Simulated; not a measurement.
# Li3SiN2: what a guessed cell relaxes into, part 3 of 3

The task: take a trial cell of Li3SiN2 to zero force and stress.

DFT PBE, scalar-relativistic, plane waves, PAW.

## Step 6: Final relaxation

The end of the coarse run is made exact in the group found at a tolerance of 0.06 Å and reduced to its primitive cell.

Input file input.yaml:

```yaml
crystal:
  lattice:
    - [3.5499421299, 0.0, 0.0]
    - [0.0, 3.5499421299, 0.0]
    - [0.0, 0.0, 8.699750097]
  atoms:
    - { symbol: Li, position: [0.5, 0.5, 0.625238039] }
    - { symbol: Li, position: [0.5, 0.5, 0.374761961] }
    - { symbol: Li, position: [0.5, 0.5, 0.0] }
    - { symbol: Si, position: [0.0, 0.0, 0.5] }
    - { symbol: "N", position: [0.0, 0.5, 0.5] }
    - { symbol: "N", position: [0.5, 0.0, 0.5] }
basis:
  ecutwfc: 420
kpoints:
  mp_grid: { grid: [10, 10, 6] }
hamiltonian:
  xc: pbe
scf:
  occupations: { method: gaussian, width: 0.1 }
output:
  forces: true
  stress: true
  eigenvalues: true
relax:
  adjacent_minimum: "off"
  f_tol: 0.01
  max_steps: 80
  cell: { stress_tol: 0.05 }
```

Run with:

```bash
$ dft run input.yaml --threads 1 --pin off --max-ram 2560MiB --backend cpu --events-out ev --progress --plain --runs-dir out
```

The log of the run:

```text
Warning: RAYON_NUM_THREADS=1 ignored (pool sized by the plan → 1); use --threads N
Engine: dft, aarch64-unknown-linux-gnu
Pseudopotentials: kind: paw
Pseudopotential: Li, paw, valence charge 3, recommended cutoff 420 eV (normal), Li.paw
Pseudopotential: Si, paw, valence charge 4, recommended cutoff 420 eV (normal), Si.paw
Pseudopotential: N, paw, valence charge 5, recommended cutoff 420 eV (normal), N.paw
Functional definition: PBE
  parameter kappa = 0.804
  parameter beta = 0.06672455060314922
  exchange = pbe_x(kappa = kappa, mu = beta*pi^2/3)
  correlation = pbe_c(beta = beta)
Crystal: 6 atoms, lattice volume = 109.635 Å³
Basis set: ecut = 420 eV, 2137 PW (Γ), exchange–correlation on 48×48×120 points (8 copies of the dense FFT grid, shifted against one another)
Bands: 18, of which v1, the nominal top of the filled ones, is band 12 counted from 1 (11 counted from 0)
Symmetry: 16 space group operations
Space group: P4/mmm (ITA 123), of the structure as read, at distance tolerance 4.8e-5 Å
k-points: 84 of 600
Non-local potential: Li, projectors of the file, l = 0: 3, l = 1: 2, l = 2: 1
Non-local potential: Si, projectors of the file, l = 0: 2, l = 1: 2, l = 2: 2
Non-local potential: N, projectors of the file, l = 0: 2, l = 1: 2, l = 2: 1
PAW form: soft (Blöchl's): semilocal exchange-correlation on the pseudo side does not see the compensation charge
PAW one-centre angular grid: Li, 110 points (default); XC on 64 Gauss nodes
PAW one-centre angular grid: Si, 110 points (default); XC on 64 Gauss nodes
PAW one-centre angular grid: N, 110 points (default); XC on 64 Gauss nodes
Initial density: superposition of atomic densities (neutral atoms: chi_scale 0, normalization atom), corrected by the library's trained network
Initial wavefunctions: pseudopotential atomic-orbital guess
Functional: x = pbe(κ = 0.804, μ = 0.2195149727645171), c = pbe(β = 0.06672455060314922)
SCF iter   1: F=—  HF=-2018.641166 eV  |F-HF|=—  |Δ(HF+E_count)|=         —  Δρ=1.32e-2  dr2=1.02e0  ethr=1.77e-3  ⟨swp⟩=5.9  Hψ=8564  notcnv=0
preconditioner: auto → Kerker (q_TF=auto, 2.103 Å⁻¹)  [metal: Δε(μ)=0.020 eV  Ē_g=7.085 eV  σ=0.100 eV  W_gap=0.11  n_scr=16 (ndim 8)  ℏωp=12.9 eV  f_vac=0.000  D(μ)=2.39/eV (n_scr^D=16)]
SCF iter   2: F=—  HF=-2018.578365 eV  |F-HF|=—  |Δ(HF+E_count)|=   6.28e-2  Δρ=5.81e-3  dr2=3.28e-1  ethr=1.77e-3  ⟨swp⟩=1.0  Hψ=2184  notcnv=0  defer=1
SCF iter   3: F=—  HF=-2018.542812 eV  |F-HF|=—  |Δ(HF+E_count)|=   3.56e-2  Δρ=1.71e-3  dr2=3.52e-2  ethr=1.43e-3  ⟨swp⟩=1.6  Hψ=1439  notcnv=0  defer=7
SCF iter   4: F=—  HF=-2018.536874 eV  |F-HF|=—  |Δ(HF+E_count)|=   5.94e-3  Δρ=1.14e-3  dr2=5.88e-3  ethr=1.53e-4  ⟨swp⟩=1.0  Hψ=1852  notcnv=0  defer=68
SCF iter   5: F=—  HF=-2018.535789 eV  |F-HF|=—  |Δ(HF+E_count)|=   1.09e-3  Δρ=4.92e-4  dr2=1.33e-3  ethr=2.56e-5  ⟨swp⟩=1.0  Hψ=1392  notcnv=0  defer=69
SCF iter   6: F=—  HF=-2018.535480 eV  |F-HF|=—  |Δ(HF+E_count)|=   3.10e-4  Δρ=1.56e-4  dr2=1.14e-4  ethr=5.77e-6  ⟨swp⟩=1.2  Hψ=1401  notcnv=0  defer=69
SCF iter   7: F=—  HF=-2018.535458 eV  |F-HF|=—  |Δ(HF+E_count)|=   2.19e-5  Δρ=5.24e-5  dr2=7.18e-6  ethr=4.96e-7  ⟨swp⟩=1.9  Hψ=1573  notcnv=0  defer=69
SCF iter   8: F=—  HF=-2018.535938 eV  |F-HF|=—  |Δ(HF+E_count)|=   4.81e-4  Δρ=1.39e-5  dr2=3.90e-7  ethr=3.12e-8  ⟨swp⟩=2.3  Hψ=2086  notcnv=0  defer=128
SCF iter   9: F=-2018.535938 eV  HF=-2018.535938 eV  |F-HF|=6.99e-9  |Δ(HF+E_count)|=   2.15e-8  Δρ=3.87e-6  dr2=2.05e-8  ethr=4.35e-10  ⟨swp⟩=10.2  Hψ=7041  notcnv=0
SCF 1 converged in 9 iterations: F = -2018.535938 eV  dr2 = 2.05e-8
relax step   1: F+E_penalty+E_count = -2018.53593832 eV  Δ(F+E_penalty+E_count) = +0.000e0 eV  max|allowed force component| = 5.031e-2 eV/Å  Δτ_max = 0.0000 Å  P = +0.177 GPa  Ω = 109.635 Å³  (9 SCF iters, dr2 threshold 1.00e-7 eV, accepted)
Crystal: 6 atoms, lattice volume = 109.747 Å³
Initial density: handed on by an earlier stage of this run
Initial wavefunctions: those handed on with the density
iter 1 solved again at ethr=4.14e-7 eV; its pass at ethr=3.10e-3 eV (dr2=9.52e-5 eV) is discarded
SCF iter   1: F=—  HF=-2018.535636 eV  |F-HF|=—  |Δ(HF+E_count)|=         —  Δρ=2.09e-4  dr2=9.00e-5  ethr=4.14e-7  ⟨swp⟩=1.1  Hψ=7451  notcnv=0
preconditioner: auto → Kerker (q_TF=auto, 2.103 Å⁻¹)  [metal: Δε(μ)=0.035 eV  Ē_g=7.325 eV  σ=0.100 eV  W_gap=0.20  n_scr=16 (ndim 8)  ℏωp=12.8 eV  f_vac=0.000  D(μ)=1.26/eV (n_scr^D=2)]
SCF iter   2: F=—  HF=-2018.536101 eV  |F-HF|=—  |Δ(HF+E_count)|=   4.65e-4  Δρ=7.80e-5  dr2=2.35e-5  ethr=3.91e-7  ⟨swp⟩=2.8  Hψ=2176  notcnv=0
SCF iter   3: F=—  HF=-2018.536097 eV  |F-HF|=—  |Δ(HF+E_count)|=   4.06e-6  Δρ=3.90e-5  dr2=1.08e-5  ethr=1.02e-7  ⟨swp⟩=1.0  Hψ=1512  notcnv=0
SCF iter   4: F=—  HF=-2018.536094 eV  |F-HF|=—  |Δ(HF+E_count)|=   3.23e-6  Δρ=1.58e-5  dr2=1.08e-6  ethr=4.70e-8  ⟨swp⟩=1.5  Hψ=1774  notcnv=0
SCF iter   5: F=-2018.536094 eV  HF=-2018.536094 eV  |F-HF|=3.69e-10  |Δ(HF+E_count)|=   1.42e-7  Δρ=4.22e-6  dr2=4.54e-8  ethr=6.88e-10  ⟨swp⟩=3.1  Hψ=5146  notcnv=0
SCF 2 converged in 5 iterations: F = -2018.536094 eV  dr2 = 4.54e-8
relax step   2: F+E_penalty+E_count = -2018.53609378 eV  Δ(F+E_penalty+E_count) = -1.555e-4 eV  max|allowed force component| = 2.948e-2 eV/Å  Δτ_max = 0.0021 Å  P = +0.113 GPa  Ω = 109.747 Å³  energy of the carried Pulay correction = -1.175e-4 eV  (5 SCF iters, dr2 threshold 1.58e-7 eV, accepted)
Crystal: 6 atoms, lattice volume = 109.985 Å³
iter 1 solved again at ethr=1.16e-6 eV; its pass at ethr=3.10e-3 eV (dr2=2.67e-4 eV) is discarded
SCF iter   1: F=—  HF=-2018.535597 eV  |F-HF|=—  |Δ(HF+E_count)|=         —  Δρ=3.35e-4  dr2=2.48e-4  ethr=1.16e-6  ⟨swp⟩=1.0  Hψ=7442  notcnv=0
preconditioner: auto → Kerker (q_TF=auto, 2.102 Å⁻¹)  [metal: Δε(μ)=0.033 eV  Ē_g=7.306 eV  σ=0.100 eV  W_gap=0.19  n_scr=16 (ndim 8)  ℏωp=12.8 eV  f_vac=0.000  D(μ)=1.26/eV (n_scr^D=2)]
SCF iter   2: F=—  HF=-2018.535554 eV  |F-HF|=—  |Δ(HF+E_count)|=   4.35e-5  Δρ=1.16e-4  dr2=6.69e-5  ethr=1.08e-6  ⟨swp⟩=2.4  Hψ=2115  notcnv=0
SCF iter   3: F=—  HF=-2018.536021 eV  |F-HF|=—  |Δ(HF+E_count)|=   4.67e-4  Δρ=6.18e-5  dr2=3.12e-5  ethr=2.91e-7  ⟨swp⟩=1.0  Hψ=1512  notcnv=0
SCF iter   4: F=—  HF=-2018.536009 eV  |F-HF|=—  |Δ(HF+E_count)|=   1.24e-5  Δρ=2.53e-5  dr2=2.84e-6  ethr=1.36e-7  ⟨swp⟩=1.6  Hψ=1801  notcnv=0
SCF iter   5: F=—  HF=-2018.536008 eV  |F-HF|=—  |Δ(HF+E_count)|=   3.38e-7  Δρ=9.05e-6  dr2=2.15e-7  ethr=1.24e-8  ⟨swp⟩=1.2  Hψ=1528  notcnv=0
SCF iter   6: F=-2018.536008 eV  HF=-2018.536008 eV  |F-HF|=1.06e-8  |Δ(HF+E_count)|=   1.89e-8  Δρ=2.78e-6  dr2=1.27e-8  ethr=2.36e-10  ⟨swp⟩=5.0  Hψ=5356  notcnv=0
SCF 3 converged in 6 iterations: F = -2018.536008 eV  dr2 = 1.27e-8
relax step   3: F+E_penalty+E_count = -2018.53600825 eV  Δ(F+E_penalty+E_count) = +8.553e-5 eV  max|allowed force component| = 9.160e-4 eV/Å  Δτ_max = 0.0026 Å  P = +0.005 GPa  Ω = 109.985 Å³  energy of the carried Pulay correction = -3.655e-4 eV  (6 SCF iters, dr2 threshold 5.43e-8 eV, accepted)
Initial wavefunctions: pseudopotential atomic-orbital guess (no wavefunctions were taken with the density)
iter 1 solved again at ethr=1.74e-7 eV; its pass at ethr=3.10e-3 eV (dr2=4.00e-5 eV) is discarded
SCF iter   1: F=—  HF=-2018.535900 eV  |F-HF|=—  |Δ(HF+E_count)|=         —  Δρ=2.12e-5  dr2=5.58e-8  ethr=1.74e-7  ⟨swp⟩=3.0  Hψ=12260  notcnv=0
preconditioner: auto → Kerker (q_TF=auto, 2.102 Å⁻¹)  [metal: Δε(μ)=0.036 eV  Ē_g=7.317 eV  σ=0.100 eV  W_gap=0.20  n_scr=16 (ndim 8)  ℏωp=12.8 eV  f_vac=0.000  D(μ)=1.26/eV (n_scr^D=2)]
SCF iter   2: F=—  HF=-2018.536385 eV  |F-HF|=—  |Δ(HF+E_count)|=   4.85e-4  Δρ=1.11e-5  dr2=2.41e-8  ethr=2.43e-10  ⟨swp⟩=3.0  Hψ=3046  notcnv=0
SCF iter   3: F=—  HF=-2018.536387 eV  |F-HF|=—  |Δ(HF+E_count)|=   1.51e-6  Δρ=4.99e-6  dr2=6.51e-9  ethr=1.05e-10  ⟨swp⟩=2.0  Hψ=2119  notcnv=0
SCF iter   4: F=—  HF=-2018.536387 eV  |F-HF|=—  |Δ(HF+E_count)|=   3.57e-7  Δρ=9.70e-7  dr2=1.40e-9  ethr=2.83e-11  ⟨swp⟩=2.0  Hψ=1841  notcnv=0
SCF iter   5: F=—  HF=-2018.536387 eV  |F-HF|=—  |Δ(HF+E_count)|=   4.65e-9  Δρ=3.96e-7  dr2=2.51e-10  ethr=6.10e-12  ⟨swp⟩=2.0  Hψ=1842  notcnv=0
SCF iter   6: F=-2018.536387 eV  HF=-2018.536387 eV  |F-HF|=2.27e-12  |Δ(HF+E_count)|=  8.69e-10  Δρ=6.19e-8  dr2=1.31e-11  ethr=1.00e-12  ⟨swp⟩=3.4  Hψ=5623  notcnv=0
SCF 4 converged in 6 iterations: F = -2018.536387 eV  dr2 = 1.31e-11
relax step   4: F+E_penalty+E_count = -2018.53638696 eV  Δ(F+E_penalty+E_count) = -3.787e-4 eV  max|allowed force component| = 9.304e-4 eV/Å  Δτ_max = 0.0000 Å  P = +0.010 GPa  Ω = 109.985 Å³  stress off target by 1.15e-2 GPa  SCF on the basis re-selected at this cell (its energy is not comparable with the rows above)  (6 SCF iters)
basis re-selected at this cell: Δ(F+E_penalty+E_count) = -3.787e-4 eV, ΔP = +0.005 GPa vs the last step (what re-selecting the basis moved, of the pressure what is left beyond the Pulay correction that the steps carried, after the strain that the cell walked since its last selection, with what the two solves' SCF thresholds leave and, on support functions, any second-order correction that the steps lacked; it is no measure of the basis error at this ecutwfc). This SCF's stress stands 1.15e-2 GPa from its target on what of the cell is left free (relax.cell.stress_tol is 5.00e-2 GPa) and its largest allowed force component is 9.30e-4 eV/Å (relax.f_tol is 1.00e-2 eV/Å): within both
SCF converged after 6 iterations
Free energy (F): -2018.536387 eV
Harris-Foulkes:  -2018.536387 eV  (|F-HF|=2.27e-12)
Internal energy: -2018.530111 eV  (E = F + TS)
E sigma→0 (E₀):  -2018.533249 eV
Entropy (-TS):   -0.006276 eV (-1.046 meV/atom)
Fermi energy:    2.491847 eV
--- Per-component energies (eV) ---
  E_band       = -334.304071
  E_kinetic    = 375.434312
  E_local      = -2338.621671  (includes V_loc(G=0)·N_el)
  E_nonlocal   = 15.265999
  E_hartree    = 967.325270
  E_xc         = -208.218287
  E_vxc        = -242.057580  (∫ρ·V_xc dr)
  E_paw        = -830.480729  (= ΣΔE_a)
  E_vpaw       = -78.976042  (= ΣTr[D̂ρ^β])
  E_aug_tail   = 0.000241  (compensation charges beyond the density's cutoff)
  E_ewald      = 0.764753
  E_smearing   = -0.006276  (= −TS)
  E_closure    = 0.000000  (closes the sum)
  Σ components = -2018.536387   (vs F -2018.536387, Δ=0.00e0)
--- Forces (eV/Å), atoms counted from 1 ---
  atom   1  Li     0.00000000     0.00000000    -0.00093040
  atom   2  Li     0.00000000     0.00000000     0.00093040
  atom   3  Li     0.00000000     0.00000000     0.00000000
  atom   4  Si    -0.00000000    -0.00000000     0.00000000
  atom   5  N      0.00000000    -0.00000000     0.00000000
  atom   6  N      0.00000000    -0.00000000     0.00000000
  max |Σ_I F_I| component: 5.21e-29 eV/Å
--- Stress (GPa, compression-positive) ---
        0.011534       0.000000       0.000000
        0.000000       0.011534       0.000000
        0.000000       0.000000       0.007719
  P = ⅓ Tr σ = 0.0103 GPa (0.103 kbar)
--- Band table (eV; the first three rows and the last of 84) ---
  k-point 0: bands = ["-45.4023", "-43.2632", "-43.1797", "-14.9926", "-10.2857", "-4.7978", "-4.7978", "-3.3279", "0.3079", "1.4211", "1.7152", "1.7152", "2.8167", "2.8809", "6.2914", "8.1463", "9.2965", "9.2965"]
  k-point 1: bands = ["-45.4023", "-43.2632", "-43.1797", "-14.9926", "-10.2857", "-4.7979", "-4.7979", "-3.3310", "0.3897", "1.4210", "1.7152", "1.7152", "2.2442", "3.3970", "6.3327", "8.2251", "9.1939", "9.1939"]
  k-point 2: bands = ["-45.4023", "-43.2632", "-43.1797", "-14.9926", "-10.2857", "-4.7979", "-4.7979", "-3.3374", "0.6149", "1.4210", "1.6829", "1.7151", "1.7151", "3.7798", "6.4240", "8.4964", "9.0640", "9.0640"]
  k-point 83: bands = ["-45.4006", "-43.2590", "-43.1768", "-12.5271", "-12.5271", "-8.6395", "-3.5235", "-0.8244", "-0.8244", "0.4941", "2.3555", "3.8040", "5.0498", "5.0498", "6.2488", "6.4408", "6.8548", "7.3005"]
--- Relaxed structure (3 steps of the walk, 3 accepted, 1 SCFs on fresh bases) ---
  F+E_penalty+E_count = -2018.53638696 eV   max|allowed force component| = 9.304e-4 eV/Å   (the final SCF, on the basis selected at the relaxed cell)
  cell:  # Å, volume = 109.9848 Å³
    - [3.551649564687028, 0.0, 0.0]
    - [0.0, 3.551649564687028, 0.0]
    - [0.0, 0.0, 8.719116696147506]
  atoms:
    - { symbol: Li, position: [0.49999999999999994, 0.49999999999999994, 0.6257812807493518] }
    - { symbol: Li, position: [0.49999999999999994, 0.49999999999999994, 0.37421871925064804] }
    - { symbol: Li, position: [0.49999999999999994, 0.49999999999999994, 0.0] }
    - { symbol: Si, position: [-3.479078492185846e-36, -1.1435042252235201e-36, 0.49999999999999994] }
    - { symbol: N, position: [-3.479078492185846e-36, 0.49999999999999994, 0.49999999999999994] }
    - { symbol: N, position: [0.49999999999999994, -1.1435042252235201e-36, 0.49999999999999994] }
```

Wall time 38 s (1 thread of Arm Neoverse V1, shared host); peak memory 0.44 GiB.

Relaxation path:

```csv
step,E - E(step 1) (eV/cell),largest force component (eV/Å),pressure (GPa),volume (Å³)
1,0.0000,0.0503,0.18,109.64
2,-0.0002,0.0295,0.11,109.75
3,-0.0001,0.0009,0.00,109.98
4,-0.0004,0.0009,0.01,109.98
```

Step 1 is the start. Step 4 repeats the geometry before it on a plane-wave basis chosen anew for that cell, so its energy need not be comparable with the rows above.

|  | before | after | change |
| --- | --- | --- | --- |
| a (Å) | 3.550 | 3.552 | 0.0 % |
| b (Å) | 3.550 | 3.552 | 0.0 % |
| c (Å) | 8.700 | 8.719 | +0.2 % |
| volume (Å³/atom) | 18.27 | 18.33 | +0.3 % |
| shortest distance (Å) | 1.775 | 1.776 | 0.0 % |
| space group (0.01 Å) | P4/mmm | P4/mmm | same |

The run keeps the 16 symmetry operations of the start, so it could not have lowered the symmetry.

## Step 7: Summary of results

This closing draws on all 3 parts. Changes of volume or cell count from the first structure of part 1.

```
                                                              quantity                                                                      value
                                symmetry at the end (tolerance 0.05 Å)                                               space group P4/mmm (No. 123)
                                                     conventional cell  a = 3.552 Å, b = 3.552 Å, c = 8.719 Å, α = 90.00°, β = 90.00°, γ = 90.00°
                                                                volume                                                              18.33 Å³/atom
energy over the elements (uncorrected; H, N, O, F and Cl as molecules)                                                              -0.11 eV/atom
                                                       gap on the mesh                                                               none (metal)
```

What this shows: The space group P4/mmm (No. 123) is kept, and the volume per atom grows by 44.9 % from the first guess. It lies below the elements, which doesn't yet make it stable: competing phases were not computed in this session. No finished test with a distortion of lower symmetry is shown, so the end may be a saddle point. Some metallic runs here have no spin polarisation while others do; where cell and settings agree, the difference is what magnetism gains. Other magnetic orders were not searched.
